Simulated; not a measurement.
# V3NiPb: a trial structure relaxed, part 3 of 4

Where does V3NiPb go from the start given, cubic perovskite type (Pm-3m, No. 221)?

DFT PBE, scalar-relativistic, plane waves, PAW. Earlier steps stand in the parts before.

### Step 4. The relaxation

input.yaml

```yaml
crystal:
  lattice:
    - [4.8792416439, 0.0, 0.0]
    - [0.0, 4.8792416439, 0.0]
    - [0.0, 0.0, 4.8792416439]
  atoms:
    - { symbol: V, position: [0.0, 0.5, 0.5] }
    - { symbol: V, position: [0.5, 0.0, 0.5] }
    - { symbol: V, position: [0.5, 0.5, 0.0] }
    - { symbol: Ni, position: [0.0, 0.0, 0.0] }
    - { symbol: Pb, position: [0.5, 0.5, 0.5] }
basis:
  ecutwfc: 420
kpoints:
  mp_grid: { grid: [8, 8, 8] }
hamiltonian:
  xc: pbe
scf:
  occupations: { method: gaussian, width: 0.1 }
output:
  forces: true
  stress: true
  eigenvalues: true
relax:
  adjacent_minimum: "off"
  f_tol: 0.01
  max_steps: 80
  cell: { stress_tol: 0.05 }
```

The run is started by

```
$ dft run input.yaml --threads 1 --pin off --max-ram 2560MiB --backend cpu --events-out ev --progress --plain --runs-dir out
```

The program printed, shortened:

```text
Warning: RAYON_NUM_THREADS=1 ignored (pool sized by the plan → 1); use --threads N
[...]
Pseudopotentials: kind: paw
Pseudopotential: V, paw, valence charge 13, recommended cutoff 420 eV (normal), V.paw
Pseudopotential: Ni, paw, valence charge 18, recommended cutoff 420 eV (normal), Ni.paw
Pseudopotential: Pb, paw, valence charge 14, recommended cutoff 420 eV (normal), Pb.paw
Functional definition: PBE
[...]
Crystal: 5 atoms, lattice volume = 116.160 Å³
[...]
  F+E_penalty+E_count = -26471.72693859 eV   max|allowed force component| = 6.195e-29 eV/Å   (the final SCF, on the basis selected at the relaxed cell)
  cell:  # Å, volume = 116.1601 Å³
    - [4.8792416439, 0.0, 0.0]
    - [0.0, 4.8792416439, 0.0]
    - [0.0, 0.0, 4.8792416439]
  atoms:
    - { symbol: V, position: [0.0, 0.5, 0.5] }
    - { symbol: V, position: [0.5, 0.0, 0.5] }
    - { symbol: V, position: [0.5, 0.5, 0.0] }
    - { symbol: Ni, position: [0.0, 0.0, 0.0] }
    - { symbol: Pb, position: [0.5, 0.5, 0.5] }
```

It took 48 s on 1 thread of Arm Neoverse N1, shared host; peak memory 0.48 GiB.

The steps of the relaxation:

```csv
step,energy from step 1 (eV/cell),largest force component (eV/Å),pressure (GPa),volume (Å³)
1,0.0000,0.0000,0.00,116.16
2,0.0000,0.0000,0.00,116.16
```

Step 1 is the start. Step 2 repeats the geometry before it on a plane-wave basis chosen anew for that cell, so its energy need not be comparable with the rows above.

|  | before | after | change |
| --- | --- | --- | --- |
| a (Å) | 4.879 | 4.879 | 0.0 % |
| b (Å) | 4.879 | 4.879 | 0.0 % |
| c (Å) | 4.879 | 4.879 | 0.0 % |
| volume (Å³/atom) | 23.23 | 23.23 | 0.0 % |
| shortest distance (Å) | 2.440 | 2.440 | 0.0 % |
| space group (0.01 Å) | Pm-3m | Pm-3m | same |

Forces and stress were held to the start's 48 operations: a distortion of lower symmetry was not tested.

### Step 5. Variant: ecutwfc 550 eV, preconditioner none

input.yaml: that of step 4 with these lines changed.

```diff
@@ -12,3 +12,3 @@
 basis:
-  ecutwfc: 420
+  ecutwfc: "550 eV"
 kpoints:
@@ -19,10 +19,6 @@
   occupations: { method: gaussian, width: 0.1 }
+  mixing: { preconditioner: none }
 output:
   forces: true
+  eigenvalues: true
   stress: true
-  eigenvalues: true
-relax:
-  adjacent_minimum: "off"
-  f_tol: 0.01
-  max_steps: 80
-  cell: { stress_tol: 0.05 }
```

The run is started by

```
$ dft run input.yaml --threads 1 --pin off --max-ram 2560MiB --backend cpu --events-out ev --progress --plain --runs-dir out
```

The program printed, shortened:

```text
Warning: RAYON_NUM_THREADS=1 ignored (pool sized by the plan → 1); use --threads N
[...]
Pseudopotentials: kind: paw
Pseudopotential: V, paw, valence charge 13, recommended cutoff 420 eV (normal), V.paw
Pseudopotential: Ni, paw, valence charge 18, recommended cutoff 420 eV (normal), Ni.paw
Pseudopotential: Pb, paw, valence charge 14, recommended cutoff 420 eV (normal), Pb.paw
Functional definition: PBE
[...]
Crystal: 5 atoms, lattice volume = 116.160 Å³
[...]
  atom   2  V      0.00000000    -0.00000000     0.00000000
  atom   3  V      0.00000000     0.00000000     0.00000000
  atom   4  Ni    -0.00000000     0.00000000     0.00000000
  atom   5  Pb     0.00000000    -0.00000000     0.00000000
[...]
--- Stress (GPa, compression-positive) ---
       -0.002118      -0.000000      -0.000000
        0.000000      -0.002118      -0.000000
       -0.000000      -0.000000      -0.002118
  P = ⅓ Tr σ = -0.0021 GPa (-0.021 kbar)
--- Band table (eV; the first three rows and the last of 35) ---
[...]
```

Run time: 38 s. Hardware: 1 thread of Arm Neoverse N1, shared host; peak memory 0.53 GiB.

| run | ending | energy change | pressure (GPa) | gap (eV) | force (eV/Å) | cycles | time |
| --- | --- | --- | --- | --- | --- | --- | --- |
| step 4 | converged | 0 | 0.0 | 0.00 | 0.00 | - | 48 s |
| variant | converged | -1.6 meV/atom | 0.0 | 0.00 | 0.00 | 12 | 38 s |

Changing the cutoff and mixing moves the energy by -1.6 meV/atom. Mixing only sets the path, so the shift comes from the other change. More plane waves (550 against 420 eV) lower the energy, so the reference carries at least that much basis error.

### Step 6. Reference for the rattle test

input.yaml: that of step 4 with these lines changed.

```diff
@@ -14,3 +14,3 @@
 kpoints:
-  mp_grid: { grid: [8, 8, 8] }
+  mp_grid: { grid: [6, 6, 6] }
 hamiltonian:
@@ -23,6 +23 @@
   eigenvalues: true
-relax:
-  adjacent_minimum: "off"
-  f_tol: 0.01
-  max_steps: 80
-  cell: { stress_tol: 0.05 }
```

The run is started by

```
$ dft run input.yaml --threads 1 --pin off --max-ram 2560MiB --backend cpu --events-out ev --progress --plain --runs-dir out
```

The program printed, shortened:

```text
[...]
SCF converged after 8 iterations
Free energy (F): -26471.727962 eV
[...]
E sigma→0 (E₀):  -26471.697420 eV
Entropy (-TS):   -0.061084 eV (-12.217 meV/atom)
Fermi energy:    9.107497 eV
[...]
--- Forces (eV/Å), atoms counted from 1 ---
  atom   1  V      0.00000000    -0.00000000    -0.00000000
  atom   2  V     -0.00000000    -0.00000000     0.00000000
  atom   3  V     -0.00000000     0.00000000    -0.00000000
  atom   4  Ni    -0.00000000     0.00000000     0.00000000
  atom   5  Pb     0.00000000    -0.00000000     0.00000000
[...]
--- Stress (GPa, compression-positive) ---
        0.006039       0.000000       0.000000
       -0.000000       0.006039       0.000000
        0.000000       0.000000       0.006039
  P = ⅓ Tr σ = 0.0060 GPa (0.060 kbar)
--- Band table (eV; the first three rows and the last of 20) ---
[...]
```

Wall time 12 s (1 thread of Arm Neoverse N1, shared host); peak memory 0.42 GiB.

(Part 3 of 4 ends here.)
